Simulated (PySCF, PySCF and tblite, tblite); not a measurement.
# C₅H₃F₂N: telling isomers apart by computed NMR

Can the signals of one isomer of C₅H₃F₂N be assigned among several candidates?

Computed with tblite 0.8.0 (tight binding) and PySCF 2.14.0 (DFT, with response routines of our own); each step states its level. Atoms count from 0 throughout.

## Step 1: The starting structure

11 atoms, charge 0, multiplicity 1; geometry from: MMFF94s geometry. This is the first candidate.

Bonds of the start (Å): C0–C1 1.34, C0–H8 1.08, C0–H9 1.10, C1–C3 1.45, C1–F2 1.33, C3–C5 1.33, C3–F4 1.37, C5–C6 1.42, C5–H10 1.09, C6–N7 1.16.

## Step 2: GFN2-xTB relaxation, isomer A, conformer 1

The job: settings as JSON, then the geometry in Å.

```
{"job": {"xc": "GFN2-xTB", "basis": "xTB", "kind": "relax"}, "charge": 0, "multiplicity": 1}
C     -1.400900    -1.591300    -0.032300
C     -0.763500    -0.419800    -0.133700
F     -1.435300     0.636900    -0.588400
C      0.626300    -0.229700     0.235900
F      1.270300    -1.338100     0.715700
C      1.339100     0.891100     0.177800
C      0.861900     2.147500    -0.276800
N      0.510500     3.190800    -0.632500
H     -0.924900    -2.492900     0.335500
H     -2.455300    -1.652800    -0.323000
H      2.377300     0.861000     0.495800
```

Run with:

```sh
> OMP_NUM_THREADS=1 python ens_run.py task.json out
```

This one command runs the whole study; its stages follow in the order run.

Standard output:

```text
step      E/eV     max force
  0    -667.27799    1.407
  1    -667.28909    3.216
  2    -667.31602    1.297
  3    -667.33086    0.506
  4    -667.33626    0.203
  5    -667.33872    0.145
  6    -667.34067    0.107
  7    -667.34133    0.103
  8    -667.34210    0.087
  9    -667.34256    0.078
 10    -667.34280    0.047
 11    -667.34297    0.041
 12    -667.34309    0.036
 13    -667.34309    0.036
 14    -667.34312    0.045
 15    -667.34316    0.053
 16    -667.34320    0.020
 17    -667.34322    0.017
 18    -667.34324    0.013
 19    -667.34325    0.016
 20    -667.34326    0.009
 21    -667.34327    0.009
 22    -667.34328    0.008
 23    -667.34329    0.009
 24    -667.34330    0.009
 25    -667.34330    0.007
 26    -667.34331    0.007
 27    -667.34331    0.006
 28    -667.34331    0.006
 29    -667.34332    0.007
 30    -667.34332    0.008
 31    -667.34333    0.007
 32    -667.34333    0.005
 33    -667.34333    0.003
```

Relaxing gained 0.065 eV and moved the atoms by 0.03 Å on average (rms).

GFN2-xTB relaxation, isomer A, conformer 2:

The job: settings as JSON, then the geometry in Å.

```
{"job": {"xc": "GFN2-xTB", "basis": "xTB", "kind": "relax"}, "charge": 0, "multiplicity": 1}
C     -1.550600    -0.560100     0.362100
C     -0.997600     0.556500    -0.133900
F     -1.795800     1.440700    -0.732000
C      0.389500     0.961400    -0.015000
F      0.577600     2.287200     0.137300
C      1.491700     0.201200    -0.075800
C      1.519300    -1.195100    -0.285900
N      1.550200    -2.341700    -0.437200
H     -1.007600    -1.318000     0.913200
H     -2.627600    -0.720400     0.227700
H      2.456300     0.691000     0.013700
```

Standard output:

```text
step      E/eV     max force
  0    -667.16714    1.448
  1    -667.16883    3.193
  2    -667.19748    0.855
  3    -667.20420    0.617
  4    -667.20861    0.185
  5    -667.21053    0.135
  6    -667.21340    0.185
  7    -667.21469    0.118
  8    -667.21610    0.109
  9    -667.21743    0.134
 10    -667.21853    0.141
 11    -667.21932    0.096
 12    -667.22012    0.093
 13    -667.22115    0.134
 14    -667.22258    0.155
 15    -667.22439    0.142
 16    -667.22658    0.137
 17    -667.22900    0.203
 18    -667.23123    0.201
 19    -667.23284    0.104
 20    -667.23366    0.073
 21    -667.23420    0.075
 22    -667.23471    0.084
 23    -667.23509    0.055
 24    -667.23541    0.053
 25    -667.23577    0.060
 26    -667.23623    0.089
 27    -667.23671    0.087
 28    -667.23721    0.065
 29    -667.23782    0.074
 30    -667.23873    0.112
 31    -667.23994    0.148
 32    -667.24124    0.131
 33    -667.24232    0.098
 34    -667.24325    0.113
 35    -667.24453    0.156
 36    -667.24633    0.180
 37    -667.24790    0.117
 38    -667.24856    0.130
 39    -667.24931    0.176
 40    -667.25006    0.094
 41    -667.25092    0.068
 42    -667.25167    0.094
 43    -667.25253    0.097
 44    -667.25358    0.164
 45    -667.25507    0.125
 46    -667.25673    0.125
 47    -667.25763    0.113
 48    -667.25801    0.088
 49    -667.25855    0.047
 50    -667.25885    0.051
 51    -667.25917    0.060
 52    -667.25951    0.056
 53    -667.25981    0.043
 54    -667.26004    0.035
 55    -667.26004    0.035
 56    -667.26013    0.038
 57    -667.26020    0.209
 58    -667.26040    0.051
 59    -667.26043    0.023
 60    -667.26048    0.021
 61    -667.26056    0.047
 62    -667.26063    0.043
 63    -667.26069    0.023
 64    -667.26074    0.015
 65    -667.26077    0.020
 66    -667.26080    0.014
 67    -667.26081    0.013
 68    -667.26082    0.010
 69    -667.26083    0.011
 70    -667.26084    0.010
 71    -667.26085    0.007
 72    -667.26086    0.007
 73    -667.26086    0.007
 74    -667.26087    0.006
 75    -667.26087    0.006
 76    -667.26088    0.006
 77    -667.26088    0.007
 78    -667.26088    0.004
 79    -667.26089    0.004
 80    -667.26089    0.004
 81    -667.26089    0.007
 82    -667.26089    0.008
 83    -667.26090    0.006
 84    -667.26090    0.004
 85    -667.26090    0.005
 86    -667.26090    0.006
 87    -667.26091    0.007
 88    -667.26091    0.008
 89    -667.26092    0.010
 90    -667.26093    0.012
 91    -667.26094    0.012
 92    -667.26096    0.012
 93    -667.26098    0.012
 94    -667.26099    0.010
 95    -667.26101    0.010
 96    -667.26102    0.011
 97    -667.26103    0.010
 98    -667.26104    0.008
 99    -667.26105    0.005
100    -667.26105    0.006
101    -667.26106    0.008
102    -667.26106    0.009
103    -667.26107    0.009
104    -667.26108    0.009
105    -667.26109    0.006
106    -667.26109    0.005
107    -667.26109    0.003
```

Relaxing gained 0.094 eV and moved the atoms by 0.40 Å on average (rms).

## Step 3: Shieldings, isomer A, conformer 1: B97-2/pcSseg-1 in water

The job: settings as JSON, then the geometry in Å.

```
{"job": {"xc": "B97-2", "basis": "pcSseg-1", "solvent": "water", "kind": "nmr", "pop": true}, "charge": 0, "multiplicity": 1}
C     -1.417304    -1.595939    -0.032367
C     -0.764435    -0.441513    -0.122023
F     -1.388423     0.657609    -0.580370
C      0.628125    -0.231172     0.242494
F      1.235380    -1.341400     0.697111
C      1.343774     0.901353     0.177352
C      0.851481     2.135953    -0.274455
N      0.511432     3.170595    -0.631895
H     -0.925594    -2.477783     0.333304
H     -2.448925    -1.667772    -0.324118
H      2.379915     0.892739     0.489005
```

Standard output:

```text
coarse grid: 10528 points
cycle   1  E = -446.3641839108  dE =  1.280e+00  |g| = 7.593e-01  |ddm| = 3.293e+00
cycle   2  E = -446.1123571186  dE =  2.518e-01  |g| = 1.347e+00  |ddm| = 1.581e+00
cycle   3  E = -446.4694382918  dE = -3.571e-01  |g| = 1.655e-01  |ddm| = 1.068e+00
cycle   4  E = -446.4737549748  dE = -4.317e-03  |g| = 8.757e-02  |ddm| = 1.631e-01
cycle   5  E = -446.4752658093  dE = -1.511e-03  |g| = 1.692e-02  |ddm| = 6.574e-02
cycle   6  E = -446.4753333455  dE = -6.754e-05  |g| = 4.719e-03  |ddm| = 1.557e-02
cycle   7  E = -446.4753373297  dE = -3.984e-06  |g| = 1.391e-03  |ddm| = 4.282e-03
final grid: 106360 points
cycle   8  E = -446.5211021986  dE = -4.369e-05  |g| = 1.234e-02  |ddm| = 4.310e-02
cycle   9  E = -446.5210767176  dE =  2.548e-05  |g| = 1.788e-02  |ddm| = 2.000e-02
cycle  10  E = -446.5211235596  dE = -4.684e-05  |g| = 6.764e-04  |ddm| = 1.296e-02
cycle  11  E = -446.5211236208  dE = -6.128e-08  |g| = 4.025e-04  |ddm| = 6.227e-04
cycle  12  E = -446.5211236498  dE = -2.897e-08  |g| = 1.435e-04  |ddm| = 3.491e-04
cycle  13  E = -446.5211236544  dE = -4.607e-09  |g| = 2.199e-05  |ddm| = 1.185e-04
cycle  14  E = -446.5211236545  dE = -6.992e-11  |g| = 8.210e-06  |ddm| = 1.975e-05
converged SCF energy = -446.5211236545

GIAO shielding tensors (ppm)
atom      isotropic    diamagn.    paramagn.     s11        s22        s33       span
  0 C       74.933     256.056    -181.123    -23.243     76.744    171.300    194.543
  1 C       24.546     250.029    -225.482    -70.908     69.963     74.585    145.493
  2 F      303.217     477.700    -174.484    229.906    308.635    371.109    141.203
  3 C       10.810     251.485    -240.675    -95.554     47.349     80.635    176.189
  4 F      274.195     476.103    -201.908    193.176    270.586    358.824    165.648
  5 C      103.253     253.499    -150.246     23.809    122.726    163.224    139.415
  6 C       66.347     260.119    -193.772    -45.721    -45.240    290.002    335.724
  7 N      -37.655     342.654    -380.309   -177.284   -154.751    219.069    396.354
  8 H       25.752      30.054      -4.302     23.422     24.142     29.691      6.268
  9 H       25.710      28.806      -3.096     23.223     24.440     29.467      6.244
 10 H       26.008      26.779      -0.771     22.006     27.096     28.921      6.916
```

Wall time 20 s (1 thread of Intel Xeon Platinum 8259CL at 2.50GHz, shared host).

In short: HOMO -7.37 eV, LUMO -2.35 eV; dipole 5.73 D.

## Step 4: Single-point energy, isomer A, conformer 1: B3LYP/def2-SVP in water

The job, as its differences from that of step 3:

```diff
@@ -1,2 +1,2 @@
-{"job": {"xc": "B97-2", "basis": "pcSseg-1", "solvent": "water", "kind": "nmr", "pop": true}, "charge": 0, "multiplicity": 1}
+{"job": {"xc": "B3LYP", "basis": "def2-SVP", "solvent": "water", "kind": "sp"}, "charge": 0, "multiplicity": 1}
 C     -1.417304    -1.595939    -0.032367
```

Standard output:

```text
coarse grid: 10528 points
cycle   1  E = -446.1852328940  dE =  1.224e+00  |g| = 7.772e-01  |ddm| = 4.018e+00
cycle   2  E = -445.8893308572  dE =  2.959e-01  |g| = 1.412e+00  |ddm| = 1.781e+00
cycle   3  E = -446.2993886665  dE = -4.101e-01  |g| = 1.782e-01  |ddm| = 1.180e+00
cycle   4  E = -446.3047458587  dE = -5.357e-03  |g| = 9.220e-02  |ddm| = 1.909e-01
cycle   5  E = -446.3064636913  dE = -1.718e-03  |g| = 1.850e-02  |ddm| = 7.284e-02
cycle   6  E = -446.3065481526  dE = -8.446e-05  |g| = 5.065e-03  |ddm| = 2.289e-02
cycle   7  E = -446.3065528622  dE = -4.710e-06  |g| = 1.613e-03  |ddm| = 5.743e-03
final grid: 106360 points
cycle   8  E = -446.3762567618  dE = -2.858e-05  |g| = 3.971e-03  |ddm| = 3.129e-02
cycle   9  E = -446.3762523973  dE =  4.365e-06  |g| = 6.268e-03  |ddm| = 8.790e-03
cycle  10  E = -446.3762601920  dE = -7.795e-06  |g| = 7.687e-04  |ddm| = 5.299e-03
cycle  11  E = -446.3762602949  dE = -1.029e-07  |g| = 3.750e-04  |ddm| = 7.981e-04
cycle  12  E = -446.3762603239  dE = -2.902e-08  |g| = 8.039e-05  |ddm| = 3.192e-04
cycle  13  E = -446.3762603252  dE = -1.295e-09  |g| = 3.358e-05  |ddm| = 8.805e-05
cycle  14  E = -446.3762603255  dE = -2.541e-10  |g| = 5.829e-06  |ddm| = 3.710e-05
converged SCF energy = -446.3762603255
```

Run time: 7.2 s. Hardware: 1 thread of Intel Xeon Platinum 8259CL at 2.50GHz, shared host.

This run: HOMO -7.23 eV, LUMO -2.30 eV; dipole 5.40 D.

## Step 5: Shieldings, isomer A, conformer 2: B97-2/pcSseg-1 in water

The job: settings as JSON, then the geometry in Å.

```
{"job": {"xc": "B97-2", "basis": "pcSseg-1", "solvent": "water", "kind": "nmr", "pop": false}, "charge": 0, "multiplicity": 1}
C     -1.532310    -0.619072     0.125825
C     -1.019104     0.600540     0.002859
F     -1.847434     1.662283    -0.039018
C      0.384503     0.980099    -0.099057
F      0.576491     2.301086    -0.212150
C      1.475664     0.196887    -0.093869
C      1.480141    -1.198741     0.015208
N      1.549123    -2.341099     0.100947
H     -0.913193    -1.493554     0.163268
H     -2.598423    -0.745885     0.190472
H      2.449967     0.660127    -0.180448
```

Standard output:

```text
coarse grid: 10528 points
cycle   1  E = -446.3560250582  dE =  1.292e+00  |g| = 7.676e-01  |ddm| = 3.310e+00
cycle   2  E = -446.1000035139  dE =  2.560e-01  |g| = 1.362e+00  |ddm| = 1.543e+00
cycle   3  E = -446.4637654263  dE = -3.638e-01  |g| = 1.636e-01  |ddm| = 1.041e+00
cycle   4  E = -446.4679392974  dE = -4.174e-03  |g| = 8.770e-02  |ddm| = 1.593e-01
cycle   5  E = -446.4694714211  dE = -1.532e-03  |g| = 1.853e-02  |ddm| = 6.589e-02
cycle   6  E = -446.4695529686  dE = -8.155e-05  |g| = 4.676e-03  |ddm| = 1.636e-02
cycle   7  E = -446.4695568167  dE = -3.848e-06  |g| = 1.486e-03  |ddm| = 4.680e-03
final grid: 106360 points
cycle   8  E = -446.5154143062  dE = -4.995e-05  |g| = 1.165e-02  |ddm| = 4.221e-02
cycle   9  E = -446.5153892981  dE =  2.501e-05  |g| = 1.722e-02  |ddm| = 1.931e-02
cycle  10  E = -446.5154334543  dE = -4.416e-05  |g| = 5.465e-04  |ddm| = 1.248e-02
cycle  11  E = -446.5154335041  dE = -4.988e-08  |g| = 2.400e-04  |ddm| = 5.134e-04
cycle  12  E = -446.5154335132  dE = -9.102e-09  |g| = 1.039e-04  |ddm| = 2.074e-04
cycle  13  E = -446.5154335155  dE = -2.240e-09  |g| = 2.562e-05  |ddm| = 8.055e-05
cycle  14  E = -446.5154335156  dE = -1.075e-10  |g| = 1.142e-05  |ddm| = 2.291e-05
converged SCF energy = -446.5154335156

GIAO shielding tensors (ppm)
atom      isotropic    diamagn.    paramagn.     s11        s22        s33       span
  0 C       73.247     261.378    -188.131    -29.669     83.404    166.005    195.674
  1 C       26.423     251.605    -225.182    -66.366     67.803     77.831    144.197
  2 F      297.272     473.443    -176.171    216.618    307.247    367.952    151.334
  3 C       11.042     250.082    -239.040    -92.552     44.226     81.452    174.004
  4 F      269.783     474.437    -204.654    174.324    249.395    385.629    211.305
  5 C      103.709     258.089    -154.380     21.586    128.467    161.075    139.488
  6 C       64.709     262.451    -197.742    -47.418    -46.830    288.375    335.793
  7 N      -46.073     341.946    -388.019   -185.884   -156.363    204.029    389.912
  8 H       24.919      34.536      -9.616     22.600     24.145     28.014      5.414
  9 H       25.488      28.711      -3.223     23.192     24.170     29.102      5.910
 10 H       25.987      26.651      -0.664     21.999     26.940     29.023      7.024
```

Wall time 18 s (1 thread of Intel Xeon Platinum 8259CL at 2.50GHz, shared host).

In short: HOMO -7.31 eV, LUMO -2.46 eV; dipole 1.69 D.

## Step 6: Single-point energy, isomer A, conformer 2: B3LYP/def2-SVP in water

The job, as its differences from that of step 5:

```diff
@@ -1,2 +1,2 @@
-{"job": {"xc": "B97-2", "basis": "pcSseg-1", "solvent": "water", "kind": "nmr", "pop": false}, "charge": 0, "multiplicity": 1}
+{"job": {"xc": "B3LYP", "basis": "def2-SVP", "solvent": "water", "kind": "sp"}, "charge": 0, "multiplicity": 1}
 C     -1.532310    -0.619072     0.125825
```

Standard output:

```text
coarse grid: 10528 points
cycle   1  E = -446.1745456594  dE =  1.235e+00  |g| = 7.908e-01  |ddm| = 3.991e+00
cycle   2  E = -445.8726506989  dE =  3.019e-01  |g| = 1.434e+00  |ddm| = 1.922e+00
cycle   3  E = -446.2924534691  dE = -4.198e-01  |g| = 1.779e-01  |ddm| = 1.260e+00
cycle   4  E = -446.2977737561  dE = -5.320e-03  |g| = 9.304e-02  |ddm| = 1.889e-01
cycle   5  E = -446.2995355086  dE = -1.762e-03  |g| = 2.036e-02  |ddm| = 7.513e-02
cycle   6  E = -446.2996377883  dE = -1.023e-04  |g| = 5.152e-03  |ddm| = 2.291e-02
cycle   7  E = -446.2996426457  dE = -4.857e-06  |g| = 1.710e-03  |ddm| = 6.497e-03
final grid: 106360 points
cycle   8  E = -446.3695913793  dE = -3.292e-05  |g| = 4.631e-03  |ddm| = 3.176e-02
cycle   9  E = -446.3695859277  dE =  5.452e-06  |g| = 7.271e-03  |ddm| = 9.948e-03
cycle  10  E = -446.3695956415  dE = -9.714e-06  |g| = 6.663e-04  |ddm| = 6.443e-03
cycle  11  E = -446.3695957101  dE = -6.864e-08  |g| = 3.872e-04  |ddm| = 8.056e-04
cycle  12  E = -446.3695957413  dE = -3.111e-08  |g| = 9.017e-05  |ddm| = 3.290e-04
cycle  13  E = -446.3695957430  dE = -1.714e-09  |g| = 3.433e-05  |ddm| = 9.242e-05
cycle  14  E = -446.3695957432  dE = -2.753e-10  |g| = 6.998e-06  |ddm| = 3.889e-05
converged SCF energy = -446.3695957432
```

Run time: 7.1 s. Hardware: 1 thread of Intel Xeon Platinum 8259CL at 2.50GHz, shared host.

In short: HOMO -7.16 eV, LUMO -2.41 eV; dipole 1.69 D.

## Step 7: Averages, isomer A: properties at B97-2/pcSseg-1 in water

The job: settings as JSON, then the geometry in Å.

```
{"job": {"study": "conf", "smiles": "C=C(F)/C(F)=C\\C#N", "search": {"seed": 5976, "n_embed": 60, "ff_keep": 14, "window": 2.5, "nmax": 5, "temps": [250, 298.15, 350], "t_ref": 298.15, "order": 0.001}, "level": {"nmr": {"xc": "B97-2", "basis": "pcSseg-1", "solvent": "water"}, "sp": {"xc": "B3LYP", "basis": "def2-SVP", "solvent": "water"}}, "kind": "conf"}, "charge": 0, "multiplicity": 1}
C     -1.417304    -1.595939    -0.032367
C     -0.764435    -0.441513    -0.122023
F     -1.388423     0.657609    -0.580370
C      0.628125    -0.231172     0.242494
F      1.235380    -1.341400     0.697111
C      1.343774     0.901353     0.177352
C      0.851481     2.135953    -0.274455
N      0.511432     3.170595    -0.631895
H     -0.925594    -2.477783     0.333304
H     -2.448925    -1.667772    -0.324118
H      2.379915     0.892739     0.489005
```

Standard output:

```text
conformer  sym    E(xTB)   E(DFT)   G(298.15 K)  weight  dipole/D
    1     Cs      0.000    0.000    0.000   0.9977    5.403
    2     Cs      1.897    3.663    3.584   0.0024    1.694

mean shielding (ppm) by class
class atoms           250 K   298.15 K      350 K
  0 C  0             74.932     74.929     74.924
  1 C  1             24.548     24.551     24.558
  2 F  2            303.212    303.203    303.182
  3 C  3              10.81      10.81     10.811
  4 F  4            274.192    274.185    274.169
  5 C  5            103.253    103.254    103.256
  6 C  6             66.346     66.343     66.338
  7 N  7            -37.661    -37.675    -37.705
  8 H  8             25.751      25.75     25.747
  9 H  9              25.71     25.709     25.708
 10 H  10            26.008     26.008     26.008
```

The search (ETKDG and KDG, MMFF94s, GFN2-xTB) embedded 60 structures, kept 2 distinct ones after the force field and 2 after xTB; 2 were carried on (window 2.5 kcal/mol at the search's own energies). Energies: B3LYP/def2-SVP in water with D3(BJ).

The conformers at 298 K:

```csv
no.,group,mirror pair,ΔE xTB,ΔE DFT,ΔG,weight (%),μ (D),F2–C1–C3–F4 (°),"A, B, C (GHz)"
1,Cs,no,0.00,0.00,0.00,99.8,5.40,-180,"3.38, 1.69, 1.12"
2,Cs,no,1.90,3.66,3.58,0.2,1.69,0,"3.53, 1.54, 1.07"
```

Energies in kcal/mol. ΔG holds xTB vibrations and rotation, symmetry numbers and mirror pairs.

Weights (%) by temperature:

```csv
no.,250 K,298 K,350 K
1,99.9,99.8,99.4
2,0.1,0.2,0.6
```

How the weights hang on the way they are made:

```csv
scheme,1,2,mean μ (D)
DFT free energy,100,0,5.39
"DFT energy, symmetry counted",100,0,5.39
DFT energy alone,100,0,5.39
"xTB energy, symmetry counted",96,4,5.26
xTB free energy,96,4,5.24
lowest conformer only,100,0,5.40
equal weights,50,50,3.55
conformers found from three starts alone,100,0,5.40
```

Shifts against references run at the same level ($^{13}$C TMS 187.1, $^{1}$H TMS 31.80 ppm of shielding), by class of atoms, at 298 K:

```csv
atoms,environment,no. 1,no. 2,average
C3,fully substituted alkene carbon,176.3,176.1,176.3
C1,fully substituted alkene carbon,162.6,160.7,162.6
C6,nitrile carbon,120.8,122.4,120.8
C0,terminal =CH2 carbon,112.2,113.9,112.2
C5,alkene CH,83.9,83.4,83.9
H9,hydrogen on a terminal =CH2 carbon,6.09,6.31,6.09
H8,hydrogen on a terminal =CH2 carbon,6.05,6.88,6.05
H10,hydrogen on an alkene CH,5.79,5.81,5.79
F4,vinylic fluorine,274.2 (σ),269.8 (σ),274.2 (σ)
F2,vinylic fluorine,303.2 (σ),297.3 (σ),303.2 (σ)
N7,nitrile nitrogen,-37.7 (σ),-46.1 (σ),-37.7 (σ)
```

Effective distances for nuclear Overhauser effects, ⟨r⁻⁶⟩^(−1/6) over all pairs of two classes (Å): H8···H9 1.85.

## Step 8: GFN2-xTB relaxation, isomer B, conformer 1

The job: settings as JSON, then the geometry in Å.

```
{"job": {"xc": "GFN2-xTB", "basis": "xTB", "kind": "relax"}, "charge": 0, "multiplicity": 1}
N     -2.901100    -1.066200     0.113300
C     -1.941900    -0.443300     0.260500
C     -0.719900     0.313500     0.433700
F     -0.759800     1.257300     1.460100
C     -0.032900     0.858000    -0.876600
C      0.559700    -0.058900    -0.004100
C      1.622500    -0.785600     0.257700
F      1.687900    -1.570700     1.354500
H      0.334600     1.875000    -0.864200
H     -0.368000     0.480000    -1.836100
H      2.524300    -0.856400    -0.324800
```

Standard output:

```text
step      E/eV     max force
  0    -666.47067    4.590
  1    -666.52872    4.755
  2    -666.67093    1.872
  3    -666.66874    3.191
  4    -666.72768    0.505
  5    -666.73825    0.294
  6    -666.74709    0.262
  7    -666.75455    0.237
  8    -666.75938    0.181
  9    -666.76219    0.090
 10    -666.76332    0.094
 11    -666.76423    0.076
 12    -666.76499    0.073
 13    -666.76551    0.061
 14    -666.76587    0.052
 15    -666.76625    0.054
 16    -666.76668    0.060
 17    -666.76708    0.052
 18    -666.76741    0.051
 19    -666.76776    0.054
 20    -666.76822    0.064
 21    -666.76878    0.081
 22    -666.76932    0.067
 23    -666.76978    0.055
 24    -666.77015    0.056
 25    -666.77044    0.049
 26    -666.77063    0.034
 27    -666.77063    0.034
 28    -666.77070    0.033
 29    -666.77073    0.174
 30    -666.77088    0.040
 31    -666.77092    0.040
 32    -666.77099    0.025
 33    -666.77122    0.033
 34    -666.77128    0.030
 35    -666.77138    0.023
 36    -666.77145    0.028
 37    -666.77149    0.024
 38    -666.77151    0.014
 39    -666.77153    0.010
 40    -666.77155    0.014
 41    -666.77156    0.017
 42    -666.77158    0.017
 43    -666.77161    0.017
 44    -666.77165    0.021
 45    -666.77168    0.019
 46    -666.77171    0.018
 47    -666.77173    0.016
 48    -666.77174    0.008
 49    -666.77175    0.007
 50    -666.77176    0.009
 51    -666.77176    0.012
 52    -666.77177    0.011
 53    -666.77178    0.009
 54    -666.77179    0.007
 55    -666.77179    0.006
 56    -666.77180    0.009
 57    -666.77180    0.006
 58    -666.77181    0.005
 59    -666.77181    0.004
```

Gain 0.301 eV; displacement 0.09 Å root mean square.

(Continued in part 2 of 4.)
